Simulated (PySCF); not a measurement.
**[Ce(Cp)(COT)]+: forces at shaken geometries**

Aim: move all atoms of relaxed [Ce(Cp)(COT)]+ at random and read energies and forces. The species was built from a template and needn't be a known compound.

Method: PBE0, Ce lcecp-2-SVP with ECP46, C def2-SVP, H def2-SVP; scalar-relativistic core potentials, no spin–orbit coupling; program: PySCF 2.14.0.

3 further runs of the same task are left out: 2 for a known fault of the program, 1 that didn't finish. Runs told in other sessions of the task aren't counted.

## Step 1: The system as given

27 atoms, charge 1, spin multiplicity 1.

Bond lengths: Ce1–C2 2.667 Å, Ce1–C3 2.667 Å, Ce1–C4 2.667 Å, Ce1–C5 2.667 Å, Ce1–C6 2.667 Å, Ce1–C12 2.583 Å, Ce1–C13 2.583 Å, Ce1–C14 2.583 Å, Ce1–C15 2.583 Å, Ce1–C16 2.583 Å, Ce1–C17 2.583 Å, Ce1–C18 2.583 Å, Ce1–C19 2.583 Å, C2–C3 1.419 Å, C2–C6 1.419 Å, C2–H7 1.091 Å, C3–C4 1.419 Å, C3–H8 1.091 Å and more. Angles: C2–Ce1–C3 30.9°, C2–Ce1–C4 51.0°, C2–Ce1–C5 51.0°, C2–Ce1–C6 30.9°, C2–Ce1–C12 107.4°, C2–Ce1–C13 113.2°, C2–Ce1–C14 128.5°, C2–Ce1–C15 148.3°, C2–Ce1–C16 161.1°, C2–Ce1–C17 148.3°, C2–Ce1–C18 128.5°, C2–Ce1–C19 113.2°, C3–Ce1–C4 30.9°, C3–Ce1–C5 51.0°, C3–Ce1–C6 51.0°, C3–Ce1–C12 121.5°, C3–Ce1–C13 140.3°, C3–Ce1–C14 158.5° and more.

Coordinates:

```xyz
27
charge 1, multiplicity 1
Ce    0.00046    0.00000    0.06336
C     1.20677    0.00000    2.44233
C     0.37275    1.14780    2.44177
C    -0.97649    0.70936    2.44102
C    -0.97649   -0.70936    2.44102
C     0.37275   -1.14780    2.44177
H     2.29769    0.00000    2.47632
H     0.70980    2.18536    2.47561
H    -1.85908    1.35061    2.47388
H    -1.85908   -1.35061    2.47388
H     0.70980   -2.18536    2.47561
C     1.85083    0.00000   -1.73875
C     1.30878   -1.30881   -1.73885
C     0.00014   -1.85076   -1.73837
C    -1.30876   -1.30873   -1.73774
C    -1.85071    0.00000   -1.73798
C    -1.30876    1.30873   -1.73774
C     0.00014    1.85076   -1.73837
C     1.30878    1.30881   -1.73885
H     2.94047    0.00000   -1.65006
H     2.07930   -2.07924   -1.64967
H     0.00010   -2.94038   -1.64907
H    -2.07917   -2.07922   -1.64833
H    -2.94029    0.00000   -1.64803
H    -2.07917    2.07922   -1.64833
H     0.00010    2.94038   -1.64907
H     2.07930    2.07924   -1.64967
```

Formal oxidation states: Ce +4. Ligands: Cp is cyclopentadienyl, COT is cyclooctatetraene. The 4f shell is empty and lies in the core potential. An earlier session relaxed this geometry at PBE0, Ce lcecp-2-SVP with ECP46, C def2-SVP, H def2-SVP (singlet, point group Cs).

Its energy there is -540.650522 Eh.

## Step 2: Atoms moved at random, σ = 0.15 Å

run.py (the lines that set the calculation)

```python
mol = gto.M(atom='''
Ce    -0.04757     0.20080    -0.05441
C      1.31344     0.27664     2.48594
C      0.26316     1.28673     2.47586
C     -0.73607     0.60639     2.29324
C     -0.81520    -0.71088     2.24257
C      0.19251    -1.31357     2.53139
H      2.22976    -0.04563     2.40703
H      0.54980     2.10920     2.44769
H     -1.92273     1.31156     2.46941
H     -1.90179    -1.36419     2.74818
H      0.66822    -2.04789     2.25683
C      1.74499    -0.22552    -1.53870
C      1.53072    -1.39131    -1.59251
C     -0.11222    -1.79369    -1.67802
C     -1.25038    -1.14036    -1.89069
C     -1.89513     0.12946    -1.75111
C     -1.08693     1.35331    -1.49250
C      0.24293     1.66804    -1.66533
C      1.61633     1.14468    -1.64173
H      2.83235     0.09559    -1.80843
H      1.82749    -2.02356    -1.68342
H     -0.38631    -2.90122    -1.65659
H     -1.97943    -2.24617    -1.59142
H     -2.97393     0.00676    -1.80410
H     -2.09639     2.11975    -1.71835
H     -0.04323     2.75379    -1.74475
H      2.23564     2.14129    -1.49838''',
    basis={'Ce': 'lcecp-2-SVP', 'C': 'def2-SVP', 'H': 'def2-SVP'},
    ecp={'Ce': 'lcecp-2-SVP'},
    charge=1, spin=0)
mf = dft.RKS(mol, xc='PBE0')
mf.grids.atom_grid = (50, 194)  # f atoms: unpruned, at least (60, 302)
mf = mf.density_fit()  # fitting sets: Ce AutoAux, C def2-universal-JKFIT, H def2-universal-JKFIT
mf.conv_tol = 1e-08; mf.max_cycle = 55
mf.kernel(dm0)  # dm0: the density of the relaxed state
```

Run with:

```
OMP_NUM_THREADS=8 python run.py
```

Output:

```text
init E= -539.115595224968
cycle= 1 E= -539.396023337275  delta_E= -0.28  |g|= 0.92  |ddm|=  5.2
cycle= 2 E= -538.977042454924  delta_E= 0.419  |g|= 1.55  |ddm|= 4.95
cycle= 3 E= -539.616617843061  delta_E= -0.64  |g|= 0.317  |ddm|= 3.08
cycle= 4 E= -539.641324550707  delta_E= -0.0247  |g|= 0.113  |ddm|= 0.658
cycle= 5 E= -539.64469999218  delta_E= -0.00338  |g|= 0.0384  |ddm|= 0.217
cycle= 6 E= -539.64504295949  delta_E= -0.000343  |g|= 0.0168  |ddm|= 0.0913
cycle= 7 E= -539.645122587634  delta_E= -7.96e-05  |g|= 0.00495  |ddm|= 0.0398
cycle= 8 E= -539.645129323887  delta_E= -6.74e-06  |g|= 0.00157  |ddm|= 0.0105
cycle= 9 E= -539.645130135039  delta_E= -8.11e-07  |g|= 0.000634  |ddm|= 0.00415
cycle= 10 E= -539.645130280077  delta_E= -1.45e-07  |g|= 0.000243  |ddm|= 0.00195
cycle= 11 E= -539.645130302319  delta_E= -2.22e-08  |g|= 0.000111  |ddm|= 0.00078
cycle= 12 E= -539.64513030589  delta_E= -3.57e-09  |g|= 3.44e-05  |ddm|= 0.000257
Extra cycle  E= -539.645130305334  delta_E= 5.56e-10  |g|= 6e-05  |ddm|= 0.000173
converged SCF energy = -539.645130305334
```

Run time: 27 s. Hardware: 8 threads of Arm Neoverse V1, shared host.

Result: E = -539.645130 Eh (+27.358 eV from the relaxed state), frontier levels not given, since the 4f levels lie in the core, Mulliken charge on Ce1 +1.13 e, largest force component 42.153 eV/Å. The large-core potential holds the 4f shell empty.

```tsv
atom	Fx	Fy	Fz (eV/Å)
Ce1	1.457	-5.563	6.877
C2	-7.994	-2.124	-0.087
C3	9.862	-11.453	1.383
C4	-18.252	3.925	-0.438
C5	-14.460	-2.163	1.946
C6	9.752	7.063	2.754
H7	6.147	-0.558	-0.022
H8	3.757	14.902	-0.108
H9	3.349	-2.267	-0.907
H10	2.436	2.108	-2.567
H11	4.976	-9.299	-1.869
C12	10.944	13.916	-1.865
C13	-30.781	27.938	4.837
C14	6.269	-3.043	0.344
C15	-6.493	-2.121	1.814
C16	3.243	-1.317	-0.006
C17	-9.696	1.331	-5.623
C18	0.737	5.476	-2.359
C19	-5.877	5.004	0.710
H20	0.398	-2.038	1.122
H21	21.772	-42.153	-5.633
H22	1.977	1.216	0.220
H23	0.646	4.314	-1.507
H24	-0.220	0.957	0.370
H25	3.769	-0.936	1.058
H26	2.188	-0.168	-0.008
H27	0.095	-2.944	-0.435
```

## Step 3: Atoms moved at random, σ = 0.15 Å

run.py (the lines that set the calculation)

```python
mol = gto.M(atom='''
Ce    -0.01009    -0.25092     0.00096
C      1.34333     0.08620     2.34562
C      0.28210     1.13125     2.25109
C     -1.13897     0.97809     2.56994
C     -1.13665    -0.55270     2.71387
C      0.31665    -1.33680     2.56718
H      2.46883    -0.00948     2.43267
H      0.95955     1.92295     2.63316
H     -1.69121     1.16303     2.46504
H     -1.91714    -1.33374     2.43224
H      0.78068    -2.05025     2.24289
C      1.75428     0.08223    -1.83467
C      1.49961    -1.31633    -1.75125
C     -0.30118    -1.65279    -1.58031
C     -1.11086    -1.28456    -1.96375
C     -1.93212     0.03714    -1.77154
C     -1.26406     1.16633    -1.68165
C     -0.06239     1.84954    -1.90887
C      1.19559     1.40540    -1.80961
H      2.89139    -0.11003    -1.60068
H      2.14758    -1.94406    -1.62140
H     -0.08308    -3.04051    -1.58360
H     -2.12720    -2.06592    -1.44953
H     -3.11896     0.00026    -1.40325
H     -1.88480     2.12111    -1.72021
H      0.09463     3.06229    -1.95034
H      2.04451     1.94225    -1.47633''',
    basis={'Ce': 'lcecp-2-SVP', 'C': 'def2-SVP', 'H': 'def2-SVP'},
    ecp={'Ce': 'lcecp-2-SVP'},
    charge=1, spin=0)
mf = dft.RKS(mol, xc='PBE0')
mf.grids.atom_grid = (50, 194)  # f atoms: unpruned, at least (60, 302)
mf = mf.density_fit()  # fitting sets: Ce AutoAux, C def2-universal-JKFIT, H def2-universal-JKFIT
mf.conv_tol = 1e-08; mf.max_cycle = 55
mf.kernel(dm0)  # dm0: the density of the relaxed state
```

Run with:

```
OMP_NUM_THREADS=8 python run.py
```

Output:

```text
init E= -538.423159866777
cycle= 1 E= -538.521408521972  delta_E= -0.0982  |g|= 1.51  |ddm|= 6.19
cycle= 2 E= -534.301015868771  delta_E= 4.22  |g|= 3.67  |ddm|= 7.99
cycle= 3 E= -539.060941931982  delta_E= -4.76  |g|= 0.555  |ddm|= 5.89
cycle= 4 E= -539.117647254888  delta_E= -0.0567  |g|= 0.401  |ddm|= 1.77
cycle= 5 E= -539.156476688409  delta_E= -0.0388  |g|= 0.159  |ddm|= 0.788
cycle= 6 E= -539.163876877241  delta_E= -0.0074  |g|= 0.0375  |ddm|= 0.346
cycle= 7 E= -539.164226859683  delta_E= -0.00035  |g|= 0.0201  |ddm|= 0.116
cycle= 8 E= -539.164333421369  delta_E= -0.000107  |g|= 0.00731  |ddm|= 0.0441
cycle= 9 E= -539.164347118706  delta_E= -1.37e-05  |g|= 0.00312  |ddm|= 0.0182
cycle= 10 E= -539.164349983042  delta_E= -2.86e-06  |g|= 0.000979  |ddm|= 0.00686
cycle= 11 E= -539.164350266084  delta_E= -2.83e-07  |g|= 0.000338  |ddm|= 0.00203
cycle= 12 E= -539.164350305098  delta_E= -3.9e-08  |g|= 0.000122  |ddm|= 0.000778
cycle= 13 E= -539.164350309814  delta_E= -4.72e-09  |g|= 6.8e-05  |ddm|= 0.000276
Extra cycle  E= -539.164350307074  delta_E= 2.74e-09  |g|= 0.000129  |ddm|= 0.000289
converged SCF energy = -539.164350307074
```

Wall time 27 s (8 threads of Arm Neoverse V1, shared host).

It gives: E = -539.164350 Eh (+40.441 eV from the relaxed state), frontier levels not given, since the 4f levels lie in the core, Mulliken charge on Ce1 +1.10 e, largest force component 92.761 eV/Å. The large-core potential holds the 4f shell empty.

```tsv
atom	Fx	Fy	Fz (eV/Å)
Ce1	0.155	4.355	3.810
C2	-6.717	-4.390	0.374
C3	3.654	1.748	3.096
C4	92.761	-39.089	15.515
C5	3.517	-2.349	-2.684
C6	-5.904	17.719	2.409
H7	-1.329	0.911	-0.212
H8	-1.220	1.580	-1.102
H9	-89.032	32.724	-16.488
H10	-0.051	1.438	1.078
H11	4.575	-10.215	-2.971
C12	3.486	-3.406	1.316
C13	-13.461	10.651	-1.324
C14	62.259	-34.758	18.745
C15	-62.890	25.466	-20.056
C16	-2.087	-6.010	0.557
C17	-0.743	8.287	-1.410
C18	0.342	3.334	0.647
C19	3.784	-4.785	0.125
H20	-1.355	2.098	-0.568
H21	7.312	-8.261	1.506
H22	-0.315	3.675	0.472
H23	1.586	1.628	-2.175
H24	3.396	-0.139	-1.643
H25	-0.585	-1.447	0.819
H26	-1.716	-2.849	0.416
H27	0.577	2.084	-0.254
```

## Step 4: Atoms moved at random, σ = 0.03 Å

run.py (the lines that set the calculation)

```python
mol = gto.M(atom='''
Ce    -0.01756     0.01898     0.09841
C      1.19338    -0.00630     2.45558
C      0.37730     1.13040     2.43766
C     -1.00709     0.73636     2.45624
C     -0.94306    -0.75766     2.43340
C      0.33960    -1.12921     2.44355
H      2.29187    -0.00757     2.46337
H      0.77595     2.11508     2.45439
H     -1.84142     1.36446     2.47133
H     -1.83708    -1.35861     2.46568
H      0.66277    -2.16728     2.48332
C      1.81899     0.00136    -1.74288
C      1.37976    -1.30838    -1.77122
C      0.02993    -1.85442    -1.73582
C     -1.31922    -1.29612    -1.74097
C     -1.78511    -0.00215    -1.76679
C     -1.38125     1.24180    -1.70101
C      0.02880     1.86782    -1.72378
C      1.28354     1.33253    -1.75253
H      2.90291     0.02089    -1.65449
H      2.05364    -2.05162    -1.64684
H     -0.05461    -2.93871    -1.65286
H     -2.09563    -2.11993    -1.60642
H     -2.91105     0.03993    -1.67183
H     -2.06578     2.09418    -1.65939
H      0.06962     2.95598    -1.66274
H      2.05080     2.07820    -1.62570''',
    basis={'Ce': 'lcecp-2-SVP', 'C': 'def2-SVP', 'H': 'def2-SVP'},
    ecp={'Ce': 'lcecp-2-SVP'},
    charge=1, spin=0)
mf = dft.RKS(mol, xc='PBE0')
mf.grids.atom_grid = (50, 194)  # f atoms: unpruned, at least (60, 302)
mf = mf.density_fit()  # fitting sets: Ce AutoAux, C def2-universal-JKFIT, H def2-universal-JKFIT
mf.conv_tol = 1e-08; mf.max_cycle = 55
mf.kernel(dm0)  # dm0: the density of the relaxed state
```

Run with:

```
OMP_NUM_THREADS=8 python run.py
```

Output:

```text
init E= -540.651271146518
cycle= 1 E= -540.589510465192  delta_E= 0.0618  |g|= 0.141  |ddm|= 0.971
cycle= 2 E= -540.584201903401  delta_E= 0.00531  |g|= 0.202  |ddm|= 0.539
cycle= 3 E= -540.595068103979  delta_E= -0.0109  |g|= 0.0344  |ddm|= 0.351
cycle= 4 E= -540.595344675142  delta_E= -0.000277  |g|= 0.0129  |ddm|= 0.0845
cycle= 5 E= -540.595390586177  delta_E= -4.59e-05  |g|= 0.00269  |ddm|= 0.0278
cycle= 6 E= -540.595392700976  delta_E= -2.11e-06  |g|= 0.00159  |ddm|= 0.00703
cycle= 7 E= -540.595393497391  delta_E= -7.96e-07  |g|= 0.000319  |ddm|= 0.00297
cycle= 8 E= -540.595393526716  delta_E= -2.93e-08  |g|= 0.000234  |ddm|= 0.00109
cycle= 9 E= -540.595393545884  delta_E= -1.92e-08  |g|= 6.15e-05  |ddm|= 0.000544
cycle= 10 E= -540.595393547431  delta_E= -1.55e-09  |g|= 2.22e-05  |ddm|= 0.000182
Extra cycle  E= -540.595393547266  delta_E= 1.65e-10  |g|= 3.38e-05  |ddm|= 9.85e-05
converged SCF energy = -540.595393547266
```

Run time: 25 s. Hardware: 8 threads of Arm Neoverse V1, shared host.

Read off: E = -540.595394 Eh (+1.500 eV from the relaxed state), frontier levels not given, since the 4f levels lie in the core, Mulliken charge on Ce1 +1.10 e, largest force component 6.808 eV/Å. The large-core potential holds the 4f shell empty.

```tsv
atom	Fx	Fy	Fz (eV/Å)
Ce1	0.253	-0.336	-0.944
C2	0.599	-0.070	-0.272
C3	-1.340	-0.263	0.451
C4	3.198	-3.053	-0.419
C5	-3.819	3.861	0.268
C6	3.155	-1.981	0.256
H7	-0.275	-0.059	0.066
H8	0.178	1.212	0.036
H9	-1.592	1.032	0.083
H10	-0.276	-0.522	0.005
H11	0.180	-0.140	-0.041
C12	1.084	1.270	0.046
C13	-5.508	1.042	0.019
C14	-0.368	0.923	0.013
C15	1.644	-2.798	0.342
C16	-5.040	-2.791	0.076
C17	5.683	6.808	-0.226
C18	-3.751	-0.781	0.055
C19	1.128	-1.628	0.120
H20	0.286	0.178	0.050
H21	2.779	-2.440	0.291
H22	0.485	-0.119	0.050
H23	0.864	1.226	-0.302
H24	0.878	-0.518	-0.119
H25	-0.421	-0.467	0.084
H26	-0.562	0.086	0.094
H27	0.557	0.328	-0.080
```

## Step 5: Results

| σ (Å) | energy rise (eV) | harmonic estimate −½ F·u (eV) | largest force component (eV/Å) |
| --- | --- | --- | --- |
| 0.15 | 27.358 | 26.344 | 42.15 |
| 0.15 | 40.441 | 46.776 | 92.76 |
| 0.03 | 1.500 | 1.499 | 6.81 |

Every displacement raises the energy. For a harmonic well the rise equals −½ F·u; the two differ by at most 16 % here (a move with σ = 0.15 Å), from anharmonicity, the grid and the small forces left at the relaxed point. The largest moves cost over 1 eV, far outside the harmonic range, so agreement there can come from errors that cancel between squeezed and stretched bonds. These are double-zeta-type bases without diffuse functions. Spin–orbit coupling is left out. The core potential fixes the 4f count, so no charge can pass from the ligands into that shell.
